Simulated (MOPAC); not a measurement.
# Si4H10 (n-SiSiSiSiH10), step by step, part 2 of 2

MOPAC 23.2.5. The steps go on from the part before.

## (5) The excited states at INDO/S(20 orbitals) (active occupied 0, ci CIS, max configurations 800) (run 4)

The input, mol.mop:

```
INDO CIS C.I.=20 MAXCI=800 WRTCI=8 1SCF AUX(PRECISION=6) THREADS=1
job H10Si4

Si 2.871374 1 0.186847 1 0.064709 1
Si 0.877923 1 -0.743998 1 -0.051845 1
Si -0.798804 1 0.681903 1 -0.254478 1
Si -2.791735 1 -0.250084 1 -0.371144 1
H 2.985238 1 1.078951 1 1.219201 1
H 3.175423 1 0.965818 1 -1.136280 1
H 3.895897 1 -0.850079 1 0.197191 1
H 0.684323 1 -1.561467 1 1.159729 1
H 0.874245 1 -1.672364 1 -1.197176 1
H -0.605382 1 1.498718 1 -1.466527 1
H -0.795426 1 1.610766 1 0.890477 1
H -3.094001 1 -1.032590 1 0.827983 1
H -3.817773 1 0.785743 1 -0.500274 1
H -2.905528 1 -1.139443 1 -1.527706 1
```

On the command line:

```console
mopac mol.mop
```

mol.out:

```text
MOPAC v23.2.5
INDO CALCULATION RESULTS
[...]
 *  WARNING: Specified print options may not behave as expected with INDO
INDO CIS C.I.=20 MAXCI=800 WRTCI=8 1SCF AUX(PRECISION=6) THREADS=1
[...]
           Empirical Formula: H10 Si4  =    14 atoms
      MOLECULAR POINT GROUP   :   C2h
[...]
 CI WARNING: MO  23 EVAL DIFF < 0.1000
[...]
     SCF FIELD WAS ACHIEVED
[...]
          NO. OF FILLED LEVELS    =         13
[...]
                             CARTESIAN COORDINATES
   1   Si        2.871374000     0.186847000     0.064709000
   2   Si        0.877923000    -0.743998000    -0.051845000
   3   Si       -0.798804000     0.681903000    -0.254478000
   4   Si       -2.791735000    -0.250084000    -0.371144000
   5    H        2.985238000     1.078951000     1.219201000
   6    H        3.175423000     0.965818000    -1.136280000
   7    H        3.895897000    -0.850079000     0.197191000
   8    H        0.684323000    -1.561467000     1.159729000
   9    H        0.874245000    -1.672364000    -1.197176000
  10    H       -0.605382000     1.498718000    -1.466527000
  11    H       -0.795426000     1.610766000     0.890477000
  12    H       -3.094001000    -1.032590000     0.827983000
  13    H       -3.817773000     0.785743000    -0.500274000
[...]
              NET ATOMIC CHARGES AND DIPOLE CONTRIBUTIONS
  ATOM NO.   TYPE          CHARGE      No. of ELECS.   s-Pop       p-Pop
    1         Si           0.170099        3.8299     1.16208     2.66783
    2         Si           0.135218        3.8648     1.16772     2.69707
    3         Si           0.135250        3.8647     1.16771     2.69704
    4         Si           0.170081        3.8299     1.16208     2.66784
    5          H          -0.058278        1.0583     1.05828
    6          H          -0.058288        1.0583     1.05829
    7          H          -0.060648        1.0606     1.06065
    8          H          -0.064042        1.0640     1.06404
    9          H          -0.064072        1.0641     1.06407
   10          H          -0.064045        1.0640     1.06404
   11          H          -0.064027        1.0640     1.06403
   12          H          -0.058300        1.0583     1.05830
[...]
 DIPOLE           X         Y         Z       TOTAL
 POINT-CHG.     0.000     0.001     0.001     0.002
 HYBRID        -0.000    -0.001    -0.001     0.001
 SUM            0.000     0.000     0.000     0.001
[...]
 * JOB ENDED NORMALLY *
[...]
```

Wall time 0.06 s (1 thread of Arm Neoverse N1, shared host).

The roots found:

| excited state | energy (eV) | strength |
| --- | --- | --- |
| 1 | 7.082 | 0.1904 |
| 2 | 7.775 | 0.0308 |
| 3 | 8.087 | 0.0000 |
| 4 | 8.181 | 0.0002 |
| 5 | 8.500 | 0.0000 |
| 6 | 8.858 | 0.0000 |
| 7 | 8.893 | 0.0977 |

## (6) The doublet anion: the energy at PM7 (run 5)

The input, h10si4.mop:

```
DOUBLET CHARGE=-1 UHF DISP 1SCF PM7 AUX(PRECISION=9) THREADS=1
n-SiSiSiSiH10

Si     2.871374 +1     0.186847 +1     0.064709 +1
Si     0.877923 +1    -0.743998 +1    -0.051845 +1
Si    -0.798804 +1     0.681903 +1    -0.254478 +1
Si    -2.791735 +1    -0.250084 +1    -0.371144 +1
H      2.985238 +1     1.078951 +1     1.219201 +1
H      3.175423 +1     0.965818 +1    -1.136280 +1
H      3.895897 +1    -0.850079 +1     0.197191 +1
H      0.684323 +1    -1.561467 +1     1.159729 +1
H      0.874245 +1    -1.672364 +1    -1.197176 +1
H     -0.605382 +1     1.498718 +1    -1.466527 +1
H     -0.795426 +1     1.610766 +1     0.890477 +1
H     -3.094001 +1    -1.032590 +1     0.827983 +1
H     -3.817773 +1     0.785743 +1    -0.500274 +1
H     -2.905528 +1    -1.139443 +1    -1.527706 +1
```

On the command line:

```console
mopac h10si4.mop
```

h10si4.out:

```text
MOPAC v23.2.5
PM7 CALCULATION RESULTS
[...]
           Empirical Formula: H10 Si4  =    14 atoms
      MOLECULAR POINT GROUP   :   C2h
[...]
     SCF FIELD WAS ACHIEVED
[...]
                              SUM =         21.64282 KCAL/MOL = FINAL HEAT OF FORMATION
          TOTAL ENERGY            =       -539.09565 EV
          ELECTRONIC ENERGY       =      -1873.37717 EV
          CORE-CORE REPULSION     =       1334.28153 EV
          COSMO AREA              =        183.04 SQUARE ANGSTROMS
          COSMO VOLUME            =        191.25 CUBIC ANGSTROMS
          IONIZATION POTENTIAL    =          1.012804 EV
          ALPHA SOMO LUMO (EV)    =         -1.013  5.200
          BETA  SOMO LUMO (EV)    =         -5.502  4.941
          NO. OF ALPHA ELECTRONS  =         14
          NO. OF BETA  ELECTRONS  =         13
          MOLECULAR WEIGHT        =        122.4210         POINT GROUP:  C2h
[...]
              NET ATOMIC CHARGES AND DIPOLE CONTRIBUTIONS
  ATOM NO.   TYPE          CHARGE      No. of ELECS.   s-Pop       p-Pop       d-Pop
    1         Si          -0.173887        4.1739     0.89271     3.17800     0.10318
    2         Si          -0.279299        4.2793     0.82201     3.34897     0.10831
    3         Si          -0.279328        4.2793     0.82200     3.34902     0.10831
    4         Si          -0.173928        4.1739     0.89270     3.17804     0.10318
    5          H          -0.014450        1.0144     1.01445
    6          H          -0.014450        1.0144     1.01445
    7          H          -0.028890        1.0289     1.02889
    8          H           0.005511        0.9945     0.99449
    9          H           0.005528        0.9945     0.99447
   10          H           0.005509        0.9945     0.99449
   11          H           0.005493        0.9945     0.99451
   12          H          -0.014431        1.0144     1.01443
[...]
 DIPOLE           X         Y         Z       TOTAL
 POINT-CHG.     0.001    -0.001    -0.000     0.002
 HYBRID         0.000     0.000     0.000     0.001
 SUM            0.002    -0.000     0.000     0.002
[...]
                    (S**2)  =    0.760495
[...]
 * JOB ENDED NORMALLY *
[...]
```

Run time: 0.06 s. Hardware: 1 thread of Arm Neoverse N1, shared host.

## (7) The doublet anion: a geometry optimisation at PM7 (run 6)

The input, h10si4.mop:

```
PM7 CYCLES=200 UHF EF DOUBLET CHARGE=-1 GNORM=0.05 AUX(PRECISION=6) THREADS=1


Si 2.871374 1 0.186847 1 0.064709 1
Si 0.877923 1 -0.743998 1 -0.051845 1
Si -0.798804 1 0.681903 1 -0.254478 1
Si -2.791735 1 -0.250084 1 -0.371144 1
H 2.985238 1 1.078951 1 1.219201 1
H 3.175423 1 0.965818 1 -1.136280 1
H 3.895897 1 -0.850079 1 0.197191 1
H 0.684323 1 -1.561467 1 1.159729 1
H 0.874245 1 -1.672364 1 -1.197176 1
H -0.605382 1 1.498718 1 -1.466527 1
H -0.795426 1 1.610766 1 0.890477 1
H -3.094001 1 -1.032590 1 0.827983 1
H -3.817773 1 0.785743 1 -0.500274 1
H -2.905528 1 -1.139443 1 -1.527706 1
```

On the command line:

```console
mopac h10si4.mop
```

h10si4.out:

```text
MOPAC v23.2.5
PM7 CALCULATION RESULTS
[...]
 *  GNORM      - EXIT WHEN GRADIENT NORM DROPS BELOW 0.050
[...]
           Empirical Formula: H10 Si4  =    14 atoms
      MOLECULAR POINT GROUP   :   C2h
[...]
 CYCLE:     1 TIME:   0.031 TIME LEFT:  2.00D  GRAD.:    70.460 HEAT:  21.64282
[...]
 CYCLE:    40 TIME:   0.016 TIME LEFT:  2.00D  GRAD.:     0.028 HEAT:  10.14667
[...]
     SCF FIELD WAS ACHIEVED
[...]
          FINAL HEAT OF FORMATION =         10.14667 KCAL/MOL =      42.45368 KJ/MOL
          COSMO AREA              =        186.42 SQUARE ANGSTROMS
          COSMO VOLUME            =        198.23 CUBIC ANGSTROMS
          GRADIENT NORM           =          0.02813          =       0.00752 PER ATOM
          IONIZATION POTENTIAL    =          2.397425 EV
          ALPHA SOMO LUMO (EV)    =         -2.397  5.721
          BETA  SOMO LUMO (EV)    =         -4.188  4.098
          NO. OF ALPHA ELECTRONS  =         14
          NO. OF BETA  ELECTRONS  =         13
          MOLECULAR WEIGHT        =        122.4210         POINT GROUP:  C2h
[...]
              NET ATOMIC CHARGES AND DIPOLE CONTRIBUTIONS
  ATOM NO.   TYPE          CHARGE      No. of ELECS.   s-Pop       p-Pop       d-Pop
    1         Si          -0.138720        4.1387     0.90164     3.13491     0.10217
    2         Si          -0.298845        4.2988     0.83310     3.36674     0.09900
    3         Si          -0.298864        4.2989     0.83310     3.36677     0.09900
    4         Si          -0.138708        4.1387     0.90164     3.13489     0.10218
    5          H          -0.005083        1.0051     1.00508
    6          H          -0.005168        1.0052     1.00517
    7          H          -0.024508        1.0245     1.02451
    8          H          -0.013828        1.0138     1.01383
    9          H          -0.013833        1.0138     1.01383
   10          H          -0.013832        1.0138     1.01383
   11          H          -0.013856        1.0139     1.01386
   12          H          -0.005155        1.0052     1.00515
[...]
 DIPOLE           X         Y         Z       TOTAL
 POINT-CHG.     0.000    -0.001    -0.000     0.001
 HYBRID         0.000     0.001     0.001     0.001
 SUM            0.001    -0.000     0.000     0.001
[...]
                    (S**2)  =    0.754160
[...]
 * JOB ENDED NORMALLY *
[...]
```

Wall time 0.62 s (1 thread of Arm Neoverse N1, shared host).

The path in brief:

| step | energy from the first frame kept (eV) | largest force (eV/Å) |
| --- | --- | --- |
| 0 | 0.0000 | 2.0110 |
| 2 | -0.3380 | 0.9814 |
| 4 | -0.4351 | 0.3440 |
| 6 | -0.4500 | 0.2268 |
| 8 | -0.4678 | 0.6074 |
| 10 | -0.4866 | 0.1356 |
| 12 | -0.4922 | 0.1159 |
| 14 | -0.4951 | 0.0403 |
| 16 | -0.4956 | 0.0387 |
| 18 | -0.4962 | 0.0250 |
| 20 | -0.4966 | 0.0339 |
| 22 | -0.4971 | 0.0280 |
| 24 | -0.4977 | 0.0329 |
| 26 | -0.4982 | 0.0242 |
| 28 | -0.4984 | 0.0146 |
| 30 | -0.4985 | 0.0081 |
| 32 | -0.4985 | 0.0041 |
| 34 | -0.4985 | 0.0043 |
| 36 | -0.4985 | 0.0031 |
| 38 | -0.4985 | 0.0013 |
| 39 | -0.4985 | 0.0007 |

After the run. Bond lengths: Si1–Si2 2.173 Å, Si3–Si4 2.173 Å, Si1–H5 1.463 Å, Si1–H6 1.463 Å, Si1–H7 1.465 Å, Si2–H8 1.457 Å, Si2–H9 1.457 Å, Si3–H10 1.457 Å, Si3–H11 1.457 Å, Si4–H12 1.462 Å, Si4–H13 1.465 Å, Si4–H14 1.462 Å. Some angles: Si1–Si2–H8 116.7°, Si1–Si2–H9 116.7°, Si2–Si1–H5 111.7°, Si2–Si1–H6 111.7°, Si2–Si1–H7 111.3°, Si3–Si4–H12 111.7°, Si3–Si4–H13 111.3°, Si3–Si4–H14 111.7°, Si4–Si3–H10 116.7°, Si4–Si3–H11 116.7°. A long bond or contact: Si2–Si3 2.667 Å.

## (8) Outcome

The summary covers parts 1 to 2.

| quantity | value |
| --- | --- |
| run 1, PM7: dipole moment | 0.00 D |
| run 1, PM7: HOMO energy | -10.50 eV |
| run 1, PM7: LUMO energy | 0.05 eV |
| run 1, PM7: HOMO–LUMO gap | 10.55 eV |
| run 1, PM7: heat of formation | 32.0 kcal/mol |
| run 2, PM7: lowest harmonic wavenumber | 43 cm⁻¹ |
| run 2, PM7: highest harmonic wavenumber | 2297 cm⁻¹ |
| run 2, PM7: zero-point energy | 222.2 kJ/mol |
| run 4, INDO/S(20 orbitals): dipole moment | 0.00 D |
| run 4, INDO/S(20 orbitals): HOMO energy | -10.75 eV |
| run 4, INDO/S(20 orbitals): LUMO energy | -0.32 eV |
| run 4, INDO/S(20 orbitals): HOMO–LUMO gap | 10.43 eV |
| run 4, INDO/S(20 orbitals): lowest excitation energy within this active space | 7.08 eV |
| doublet anion, run 5: total energy | -19.81140 Eh |
| doublet anion, run 5: HOMO energy (over α and β) | -1.01 eV |
| doublet anion, run 5: LUMO energy (over α and β) | 4.94 eV |
| doublet anion, run 5: dispersion energy | -1.26 kJ/mol |
| doublet anion, run 5: heat of formation | 21.6 kcal/mol |
| doublet anion, run 5: ⟨S²⟩ | 0.760 |
| doublet anion, run 6: HOMO energy (over α and β) | -2.40 eV |
| doublet anion, run 6: LUMO energy (over α and β) | 4.10 eV |
| doublet anion, run 6: heat of formation | 10.1 kcal/mol |
| doublet anion, run 6: ⟨S²⟩ | 0.754 |
| vertical electron affinity (to the doublet anion) | 0.450 eV |
| adiabatic electron affinity (to the doublet anion, no zero-point term) | 0.949 eV |

What this shows: At fixed nuclei the extra electron is bound by 0.45 eV (43.4 kJ/mol). A minimal valence basis can't be trusted even for the sign of an electron affinity. The adiabatic electron affinity (to the doublet anion, no zero-point term) is 0.95 eV (91.5 kJ/mol). The optimisation (run 1, PM7) took 57 steps and changed the energy by -0.229 eV. All 36 modes (run 2, PM7) are real, so the shape is a minimum at this level. The brightest of the 7 transitions from the ground state lies at 7.08 eV (175 nm, f = 0.190).
